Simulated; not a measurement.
# BH3OSSi: single point in a Gaussian basis from a Python script

A script is to give a single point in a Gaussian basis; the system is BH3OSSi. SMILES: S[SiH]1BO1.

Computed with an electronic-structure code, driven from Python. Level of theory: wB97M-V/def2-TZVPP.

**1. Starting point**

Bond lengths: S1–Si2 2.108 Å, Si2–B3 1.977 Å, Si2–O4 1.695 Å, B3–O4 1.421 Å, S1–H5 1.459 Å, Si2–H6 1.489 Å, B3–H7 1.238 Å. Angles: S1–Si2–B3 112.8°, S1–Si2–O4 111.5°, S1–Si2–H6 120.7°, B3–Si2–O4 44.7°, B3–Si2–H6 126.1°, O4–Si2–H6 106.2°, Si2–S1–H5 92.2°, Si2–B3–O4 57.1°, Si2–B3–H7 134.4°, O4–B3–H7 143.7°, Si2–O4–B3 78.2°.

The script holds or builds the structure itself.

**2. The code**

energy_bh3ossi.py

```python
'''Electronic structure of the BH3OSSi molecule.'''

import json

import dft
import numpy as np

GEOMETRY = '''
S    -1.99140   -0.01420    0.68280
Si    0.02600    0.48130    0.32690
B     1.15230   -1.10200   -0.03830
O     0.61570   -0.28160   -1.06700
H    -2.40370    0.48680   -0.62410
H     0.45550    1.90450    0.23640
H     2.20680   -1.54280    0.43760
'''

mol = dft.Crystal.molecule()
for line in GEOMETRY.strip().splitlines():
    symbol, *xyz = line.split()
    mol = mol.atom(symbol, [float(v) for v in xyz])

base = (
    mol.calculation()
    .basis(gaussian='def2-TZVPP')
    .functional(dft.LibraryFunctional('wB97M-V'))
    .scf(lower_state_search='off')
    .forces()
)
report = base.session().plan(threads=1).execute().report

print('reference energy %16.6f eV' % report['reference_energy_ev'])
print('total energy     %16.6f eV' % report['free_energy_ev'])
print('occupied (up, down):', report['n_occupied'], ' virtual:', report['n_virtual'], ' frozen:', report['n_frozen'])

state = report['mean_field']['state']
print(f'mean field: {state["energy"]["hartree"]:.7f} Ha, <S^2> = {abs(state["spin_squared"]):.4f}, stability: {state.get("stability", {}).get("kind")}')

symbols = [site.symbol for site in mol.cartesian_sites]
print('forces (eV/A)')
for symbol, f in zip(symbols, report['forces_ev_ang']):
    print(f'  {symbol:2s} {f[0]:9.4f} {f[1]:9.4f} {f[2]:9.4f}')

charges = report['charge_distribution']
print('dipole moment', round(4.803205 * float(np.linalg.norm(charges['dipole_moment_e_ang'])), 3), 'D')
print('Mulliken:', [(s, round(q, 3)) for s, q in zip(symbols, charges['mulliken_charges_e'])])
with open('bh3ossi.json', 'w') as handle:
    json.dump({k: report[k] for k in ('free_energy_ev', 'reference_energy_ev', 'n_occupied', 'n_virtual')}, handle, indent=1)
```

**3. Running it**

The run is started by

```bash
$ python energy_bh3ossi.py
```

The program printed:

```text
reference energy    -21484.892025 eV
total energy        -21484.892025 eV
occupied (up, down): [23, 23]  virtual: [165, 165]  frozen: 0
mean field: -789.5552189 Ha, <S^2> = 0.0000, stability: undecided
forces (eV/A)
  S    -0.9490    1.0841   -2.2462
  Si    0.3789   -0.7579    0.8948
  B     0.0918    3.8531    0.4122
  O     1.5343   -2.6663    0.2130
  H     0.4203   -0.6785    2.0761
  H    -0.3843   -0.2348    0.0736
  H    -1.0921   -0.5997   -1.4235
dipole moment 0.331 D
Mulliken: [('S', -0.22), ('Si', 0.261), ('B', 0.08), ('O', -0.314), ('H', 0.11), ('H', -0.017), ('H', 0.099)]
```

Wall time 20 s (1 thread of Arm Neoverse V1, shared host); peak memory 0.5 GiB.

It wrote bh3ossi.json:

```json
{
 "free_energy_ev": -21484.89202453561,
 "reference_energy_ev": -21484.89202453561,
 "n_occupied": [
  23,
  23
 ],
 "n_virtual": [
  165,
  165
 ]
}
```

Lines on the test bed's own set-up are left out of the output.

**4. What the engine kept of the run**

The report of the run holds:

```csv
item,value
SCF cycles in all,25
orbitals,188
total energy (eV),-21484.89202
```

**5. Again, from the shell**

Run from a file, the same calculation prints its log.

input.yaml

```yaml
crystal:
  periodic: [false, false, false]
  atoms:
    - { symbol: S, position_ang: [-1.9914, -0.0142, 0.6828] }
    - { symbol: Si, position_ang: [0.026, 0.4813, 0.3269] }
    - { symbol: B, position_ang: [1.1523, -1.102, -0.0383] }
    - { symbol: O, position_ang: [0.6157, -0.2816, -1.067] }
    - { symbol: H, position_ang: [-2.4037, 0.4868, -0.6241] }
    - { symbol: H, position_ang: [0.4555, 1.9045, 0.2364] }
    - { symbol: H, position_ang: [2.2068, -1.5428, 0.4376] }
basis:
  gaussian: { orbitals: def2-TZVPP }
hamiltonian:
  xc: { name: wB97M-V }
scf:
  lower_state_search: "off"
output:
  forces: true
```

The run is started by

```bash
$ dft run input.yaml --threads 1 --pin off --max-ram 4096MiB --backend cpu --events-out ev --progress --plain --runs-dir out
```

The program printed, shortened:

```text
Warning: RAYON_NUM_THREADS=1 ignored (pool sized by the plan → 1); use --threads N
[...]
Functional definition: wB97M-V
[...]
  gx(w, u) = 1 - cx + cx01*u + cx10*w
  gss(w, u) = css00 + css04*u^4 + css10*w + css20*w^2 + css43*w^4*u^3
  gos(w, u) = cos00 + cos10*w + (cos20 + cos21*u)*w^2 + (cos60 + cos61*u)*w^6
[...]
      + integral(e_c_pw_mod_opposite_spin*gos(b97_w_opposite, b97_u_opposite)) + vv10(b, c)
[...]
1079 factors; their error is unknown
233 factors; integrals over basis functions are off by at most 1.4e-5 eV
[...]
mean field -21484.89197419 eV, -789.5552170685 hartree, gradient 3.7e-6 eV, S^2 0.000000; 0 other end points of the search recorded, 0 dependent functions left out
[...]
reference -21484.89202454 eV, -789.5552189188 hartree; 23, 23 occupied and 165, 165 virtual orbitals, 1079 factors
Total energy: -21484.89202454 eV, -789.5552189188 hartree
Atom 0 at    -1.991400    -0.014200     0.682800 Å, force    -0.948950     1.084124    -2.246195 eV/Å
Atom 1 at     0.026000     0.481300     0.326900 Å, force     0.378950    -0.757883     0.894796 eV/Å
Atom 2 at     1.152300    -1.102000    -0.038300 Å, force     0.091846     3.853059     0.412185 eV/Å
Atom 3 at     0.615700    -0.281600    -1.067000 Å, force     1.534294    -2.666323     0.212969 eV/Å
Atom 4 at    -2.403700     0.486800    -0.624100 Å, force     0.420296    -0.678519     2.076107 eV/Å
Atom 5 at     0.455500     1.904500     0.236400 Å, force    -0.384291    -0.234797     0.073638 eV/Å
Atom 6 at     2.206800    -1.542800     0.437600 Å, force    -1.092144    -0.599661    -1.423500 eV/Å
Dipole moment:     0.068890    -0.001742    -0.002053 e Å
Checks for a lower state left out: stability, starts, cluster_reference, orbital_swaps, neighbouring_geometries, increment
```

Run time: 19 s. Hardware: 1 thread of Arm Neoverse V1, shared host; peak memory 0.43 GiB.

Script and command line differ by 0.000 meV in the energy.

**6. Results**

| quantity | value |
| --- | --- |
| total energy | -21484.8920 eV |
| largest force | 3.876 eV/Å |
| dipole moment | 0.33 D |

Forces reach 3.88 eV/Å, so the atoms aren't at rest. The geometry is a force-field or estimated start, not a minimum of this method, and the basis set is short of its limit.
